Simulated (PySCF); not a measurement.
# One shape, several levels: C2H4AlCl (SMILES C=[CH][AlH][Cl])

Aim: a comparison of 6 runs (HF/STO-3G, B3LYP/6-31G*, PBE0/def2-SVP, SVWN5/6-31+G*, r2SCAN/6-311G**, CCSD(T)/STO-3G) of C2H4AlCl. 

The calculation is run with PySCF 2.14.0.

## (1) The structure to begin with

The species is C2H4AlCl (8 atoms), meant as a singlet with charge 0. SMILES: `C=[CH][AlH][Cl]`. Geometry: relaxed at PBE0-D4/def2-TZVP. This is one conformer, not always the lowest.

Bond lengths: C1–C2 1.335 Å, C2–Al3 1.929 Å, Al3–Cl4 2.104 Å, C1–H5 1.088 Å, C1–H6 1.088 Å, C2–H7 1.090 Å, Al3–H8 1.576 Å. Angles: C1–C2–Al3 121.5°, C2–Al3–Cl4 116.6°, C1–C2–H7 117.1°, Al3–C2–H7 121.4°, C2–C1–H5 121.8°, C2–C1–H6 122.6°, C2–Al3–H8 125.7°, Cl4–Al3–H8 117.6°, H5–C1–H6 115.6°.

## (2) Energy and forces at HF/STO-3G (run 1)

File run.py:

```python
from pyscf import gto, scf

molecule = gto.M(
    atom=[
    ('C', (-0.360500, 1.303800, -0.310600)),
    ('C', (0.455600, 0.478900, 0.350300)),
    ('Al', (0.279600, -1.437300, 0.212700)),
    ('Cl', (-1.264200, -2.156100, -1.022900)),
    ('H', (-1.156200, 0.930300, -0.951000)),
    ('H', (-0.276800, 2.387000, -0.246600)),
    ('H', (1.226800, 0.936000, 0.970800)),
    ('H', (1.187800, -2.499800, 0.941600)),
],
    verbose=4,
    spin=0,
    max_memory=1860,
    basis='sto-3g',
)

hf = scf.RHF(molecule)
hf.conv_tol = 1e-10
hf.kernel()
if not hf.converged:
    hf = hf.newton().run(hf.mo_coeff, hf.mo_occ)

e_tot = hf.e_tot
print('E = %.10f Eh' % e_tot)
grad = hf.nuc_grad_method().kernel()
hf.analyze()
```

Command:

```bash
$ OMP_NUM_THREADS=1 python run.py
```

Log:

```text
PySCF version 2.14.0

[... 77 lines left out ...]
Nuclear Repulsion Energy =             172.957670525933935
[... 3 lines left out ...]
DFT Exchange-Correlation Energy =      -57.764564146204123
[... 5 lines left out ...]
MO #4   energy= -10.961629148116   occ= 2
[... 3 lines left out ...]
MO #8   energy= -7.71347884167956  occ= 2
[... 3 lines left out ...]
MO #12  energy= -3.02530545047011  occ= 2
[... 3 lines left out ...]
MO #16  energy= -0.585179436925468 occ= 2
[... 3 lines left out ...]
MO #20  energy= -0.375217434406543 occ= 2
[... 3 lines left out ...]
MO #24  energy= 0.246660836036082  occ= 0
[... 3 lines left out ...]
MO #28  energy= 0.647225632622523  occ= 0
[... 3 lines left out ...]
MO #32  energy= 1.00911966842828   occ= 0
[... 4 lines left out ...]
pop of  0 C 2px           1.01133
pop of  0 C 2py           1.01953
pop of  0 C 2pz           1.00184
pop of  1 C 1s            1.99982
pop of  1 C 2s            1.12036
pop of  1 C 2px           0.99254
pop of  1 C 2py           1.13163
pop of  1 C 2pz           0.98757
pop of  2 Al 1s           2.00000
pop of  2 Al 2s           1.99998
pop of  2 Al 3s           0.95076
pop of  2 Al 2px          1.99865
pop of  2 Al 2py          1.99852
pop of  2 Al 2pz          1.99878
pop of  2 Al 3px          0.34092
pop of  2 Al 3py          0.61999
pop of  2 Al 3pz          0.25285
pop of  3 Cl 1s           2.00000
pop of  3 Cl 2s           1.99988
pop of  3 Cl 3s           1.92436
pop of  3 Cl 2px          1.99983
pop of  3 Cl 2py          1.99995
pop of  3 Cl 2pz          1.99988
pop of  3 Cl 3px          1.74407
pop of  3 Cl 3py          1.92808
pop of  3 Cl 3pz          1.81581
pop of  4 H 1s            0.96903
pop of  5 H 1s            0.97096
pop of  6 H 1s            0.98103
pop of  7 H 1s            1.20282
 ** Mulliken atomic charges  **
charge of    0C =     -0.07193
charge of    1C =     -0.23193
charge of    2Al =      0.83956
charge of    3Cl =     -0.41186
charge of    4H =      0.03097
charge of    5H =      0.02904
charge of    6H =      0.01897
charge of    7H =     -0.20282
Dipole moment(X, Y, Z, Debye):  2.24984,  1.06832,  1.80076
```

Run time: 1.2 s. Hardware: 1 thread of Arm Neoverse V2, shared host; peak memory 0.12 GiB.

## (3) Energy and forces at B3LYP/6-31G(d) (Cartesian functions) (run 2)

File job.py:

```python
# C=[CH][AlH][Cl]
import pyscf.grad
from pyscf import gto, dft

system = gto.M(
    atom='''
C     -0.360500     1.303800    -0.310600
C      0.455600     0.478900     0.350300
Al     0.279600    -1.437300     0.212700
Cl    -1.264200    -2.156100    -1.022900
H     -1.156200     0.930300    -0.951000
H     -0.276800     2.387000    -0.246600
H      1.226800     0.936000     0.970800
H      1.187800    -2.499800     0.941600
''',
    max_memory=1860,
    verbose=4,
    charge=0,
    basis='6-31g*',
    spin=0,
    cart=True,
)

mf = dft.RKS(system, xc='b3lyp')
mf.conv_tol = 1e-10
mf.grids.level = 5
mf.kernel()
if not mf.converged:
    mf = mf.newton().run(mf.mo_coeff, mf.mo_occ)

energy = mf.e_tot
print('Final energy', energy)
grad = mf.Gradients().kernel()
mf.analyze()
```

Command:

```bash
$ OMP_NUM_THREADS=1 python job.py
```

Log:

```text
PySCF version 2.14.0

[... 93 lines left out ...]
Nuclear Repulsion Energy =             172.957670525933935
[... 9 lines left out ...]
MO #4   energy= -10.1819901489008  occ= 2
[... 7 lines left out ...]
MO #12  energy= -2.70690379405067  occ= 2
[... 7 lines left out ...]
MO #20  energy= -0.329146305814741 occ= 2
[... 7 lines left out ...]
MO #28  energy= 0.0955584081796683 occ= 0
[... 7 lines left out ...]
MO #36  energy= 0.331836423830554  occ= 0
[... 7 lines left out ...]
MO #44  energy= 0.568873858740524  occ= 0
[... 7 lines left out ...]
MO #52  energy= 0.854796014984072  occ= 0
[... 7 lines left out ...]
MO #60  energy= 1.15621784367216   occ= 0
[... 7 lines left out ...]
MO #68  energy= 2.08038883780296   occ= 0
[... 7 lines left out ...]
MO #76  energy= 4.2677271171884    occ= 0
[... 48 lines left out ...]
pop of  2 Al 3dyy         0.00371
pop of  2 Al 3dyz         0.00619
pop of  2 Al 3dzz         0.00333
pop of  3 Cl 1s           1.99999
pop of  3 Cl 2s           1.99969
pop of  3 Cl 3s           1.83228
pop of  3 Cl 4s           0.00161
pop of  3 Cl 2px          1.99994
pop of  3 Cl 2py          1.99995
pop of  3 Cl 2pz          1.99995
pop of  3 Cl 3px          1.77533
pop of  3 Cl 3py          1.89704
pop of  3 Cl 3pz          1.81090
pop of  3 Cl 4px          0.00127
pop of  3 Cl 4py          0.00168
pop of  3 Cl 4pz          0.00090
pop of  3 Cl 3dxx         0.00110
pop of  3 Cl 3dxy         0.00170
pop of  3 Cl 3dxz         0.00351
pop of  3 Cl 3dyy         0.00077
pop of  3 Cl 3dyz         0.00116
pop of  3 Cl 3dzz         0.00070
pop of  4  H 1s           0.88042
pop of  4  H 2s           0.00904
pop of  5  H 1s           0.88084
pop of  5  H 2s           0.00876
pop of  6  H 1s           0.87994
pop of  6  H 2s           0.00747
pop of  7  H 1s           1.13233
pop of  7  H 2s           0.00127
 ** Mulliken atomic charges  **
charge of    0C =     -0.15505
charge of    1C =     -0.38032
charge of    2Al =      0.66490
charge of    3Cl =     -0.32948
charge of    4H =      0.11054
charge of    5H =      0.11041
charge of    6H =      0.11259
charge of    7H =     -0.13360
Dipole moment(X, Y, Z, Debye):  1.02157,  1.69535,  0.81414
```

Wall time 21 s (1 thread of Arm Neoverse V2, shared host); peak memory 0.75 GiB.

Run 3 isn't shown in full; the table further down has it.

## (4) Energy and forces at SVWN5/6-31+G(d) (spherical functions) (run 4)

File job.py:

```python
from pyscf import gto, dft

mol = gto.M(
    atom='''
C     -0.681246     2.463825    -0.586949
C      0.860959     0.904990     0.661971
Al     0.528367    -2.716103     0.401945
Cl    -2.388992    -4.074438    -1.933001
H     -2.184901     1.758012    -1.797130
H     -0.523076     4.510776    -0.466006
H      2.318316     1.768784     1.834546
H      2.244617    -4.723937     1.779366
''',
    basis='6-31+g*',
    unit='bohr',
    verbose=3,
    spin=0,
    max_memory=1860,
    charge=0,
)

mf = dft.RKS(mol, xc='svwn')
mf.grids.level = 5
mf.conv_tol = 1e-10
mf.kernel()
if not mf.converged:
    mf = mf.newton().run(mf.mo_coeff, mf.mo_occ)

energy = mf.e_tot
print(f'total energy: {energy:.8f} hartree')
grad = mf.nuc_grad_method().kernel()
mf.analyze()
```

Command:

```bash
$ OMP_NUM_THREADS=1 python job.py
```

Log:

```text
converged SCF energy = -777.957904991769
total energy: -777.95790499 hartree
[... 16 lines left out ...]
MO #8   energy= -6.97767485823124  occ= 2
[... 7 lines left out ...]
MO #16  energy= -0.430898819768937 occ= 2
[... 7 lines left out ...]
MO #24  energy= -0.102403081400081 occ= 0
[... 7 lines left out ...]
MO #32  energy= 0.0582352892248048 occ= 0
[... 7 lines left out ...]
MO #40  energy= 0.122222020617808  occ= 0
[... 7 lines left out ...]
MO #48  energy= 0.268605283585503  occ= 0
[... 7 lines left out ...]
MO #56  energy= 0.514899149964751  occ= 0
[... 7 lines left out ...]
MO #64  energy= 0.706122496713727  occ= 0
[... 7 lines left out ...]
MO #72  energy= 0.925407522447506  occ= 0
[... 7 lines left out ...]
MO #80  energy= 1.50054048599189   occ= 0
[... 7 lines left out ...]
MO #88  energy= 2.64090763053208   occ= 0
[... 9 lines left out ...]
Dipole moment(X, Y, Z, Debye):  1.01494,  1.59946,  0.80917
```

Run time: 19 s. Hardware: 1 thread of Arm Neoverse V2, shared host; peak memory 0.47 GiB.

Run 5 isn't shown in full; the table further down has it.

## (5) The energy at CCSD(T)/STO-3G (run 6)

File input.xyz:

```xyz
8

C     -0.360500     1.303800    -0.310600
C      0.455600     0.478900     0.350300
Al     0.279600    -1.437300     0.212700
Cl    -1.264200    -2.156100    -1.022900
H     -1.156200     0.930300    -0.951000
H     -0.276800     2.387000    -0.246600
H      1.226800     0.936000     0.970800
H      1.187800    -2.499800     0.941600
```

File run.py:

```python
# C=[CH][AlH][Cl]
from pyscf import gto, cc

mol = gto.M(
    atom='input.xyz',
    verbose=3,
    max_memory=1860,
    basis='sto-3g',
    spin=0,
    charge=0,
)

mf = mol.RHF()
mf.conv_tol = 1e-10
mf.kernel()
if not mf.converged:
    mf = mf.newton().run(mf.mo_coeff, mf.mo_occ)

mycc = cc.CCSD(mf, frozen=12)
mycc.kernel()
e_t = mycc.ccsd_t()
etot = mycc.e_tot + e_t
print('Final energy', etot)
mf.analyze()
```

Command:

```bash
$ OMP_NUM_THREADS=1 python run.py
```

Log:

```text
converged SCF energy = -770.787949056193
E(CCSD) = -770.9811773758659  E_corr = -0.1932283196724436
CCSD(T) correction = -0.00198481421748758
Final energy -770.9831621900834
**** MO energy ****
MO #1   energy= -103.576334109423  occ= 2
MO #2   energy= -57.8803103791922  occ= 2
MO #3   energy= -11.015361862657   occ= 2
MO #4   energy= -10.961629148116   occ= 2
MO #5   energy= -10.2747002443492  occ= 2
MO #6   energy= -7.71768902401179  occ= 2
MO #7   energy= -7.71383018159265  occ= 2
MO #8   energy= -7.71347884167956  occ= 2
MO #9   energy= -4.79879154566764  occ= 2
MO #10  energy= -3.02686553086137  occ= 2
MO #11  energy= -3.02681591473428  occ= 2
MO #12  energy= -3.02530545047011  occ= 2
MO #13  energy= -0.971273463505154 occ= 2
MO #14  energy= -0.954590785454318 occ= 2
MO #15  energy= -0.721508117953197 occ= 2
MO #16  energy= -0.585179436925468 occ= 2
MO #17  energy= -0.520343800161474 occ= 2
MO #18  energy= -0.482539303176886 occ= 2
MO #19  energy= -0.391996726034398 occ= 2
MO #20  energy= -0.375217434406543 occ= 2
MO #21  energy= -0.366610109427718 occ= 2
MO #22  energy= -0.338540638673499 occ= 2
MO #23  energy= -0.321112462119347 occ= 2
MO #24  energy= 0.246660836036082  occ= 0
MO #25  energy= 0.35541207146485   occ= 0
MO #26  energy= 0.380521463402139  occ= 0
MO #27  energy= 0.54064007161108   occ= 0
MO #28  energy= 0.647225632622523  occ= 0
MO #29  energy= 0.672581714633395  occ= 0
MO #30  energy= 0.70636117473729   occ= 0
MO #31  energy= 0.914735470601002  occ= 0
MO #32  energy= 1.00911966842828   occ= 0
 ** Mulliken atomic charges  **
charge of    0C =     -0.07193
charge of    1C =     -0.23193
charge of    2Al =      0.83956
charge of    3Cl =     -0.41186
charge of    4H =      0.03097
charge of    5H =      0.02904
charge of    6H =      0.01897
charge of    7H =     -0.20282
Dipole moment(X, Y, Z, Debye):  2.24984,  1.06832,  1.80076
```

Wall time 0.82 s (1 thread of Arm Neoverse V2, shared host); peak memory 0.12 GiB.

## (6) Overview of the runs

```csv
run,level,Cartesian functions,integration grid,energy (Eh),dipole moment (D) of the reference,HOMO energy (eV),LUMO energy (eV),wall time
1,HF/STO-3G,no,–,-770.787949,3.07,-8.74,6.71,1.2 s
2,B3LYP/6-31G* (Cartesian functions),yes,5,-781.291644,2.14,-7.82,-1.72,21 s
3,PBE0/def2-SVP,no,5,-780.643478,1.78,-8.22,-1.58,21 s
4,SVWN5/6-31+G* (spherical functions),no,5,-777.957905,2.06,-7.09,-2.79,19 s
5,r2SCAN/6-311G**,no,5,-781.210923,2.15,-7.34,-2.35,65 s
6,CCSD(T)/STO-3G,no,–,-770.983162,3.07,-8.74,6.71,0.82 s
```

## (7) Results

```
                                           quantity          value
                                run 6: total energy  -770.98316 Eh
        run 6: dipole moment (Hartree–Fock density)         3.07 D
         run 6: HOMO energy (Hartree–Fock orbitals)       -8.74 eV
         run 6: LUMO energy (Hartree–Fock orbitals)        6.71 eV
       run 6: HOMO–LUMO gap (Hartree–Fock orbitals)       15.45 eV
run 6: correlation energy (12 core orbitals frozen)     -195.2 mEh
                              run 6: (T) correction      -1.98 mEh
                               run 6: T1 diagnostic          0.006
```

In words: Over runs 1, 2, 3, 4, 5 the dipole moment (its size) runs from 1.78 D (PBE0/def2-SVP) to 3.07 D (HF/STO-3G). The two ends differ in method and basis. Over runs 1, 2, 3, 4, 5 the HOMO–LUMO gap runs from 4.31 eV (SVWN5/6-31+G*) to 15.45 eV (HF/STO-3G). Totals of different functionals can't be ranked against each other. In runs 1, 6 the basis is minimal, so the values are rough. All runs together took 2.1 min, the longest 65 s.
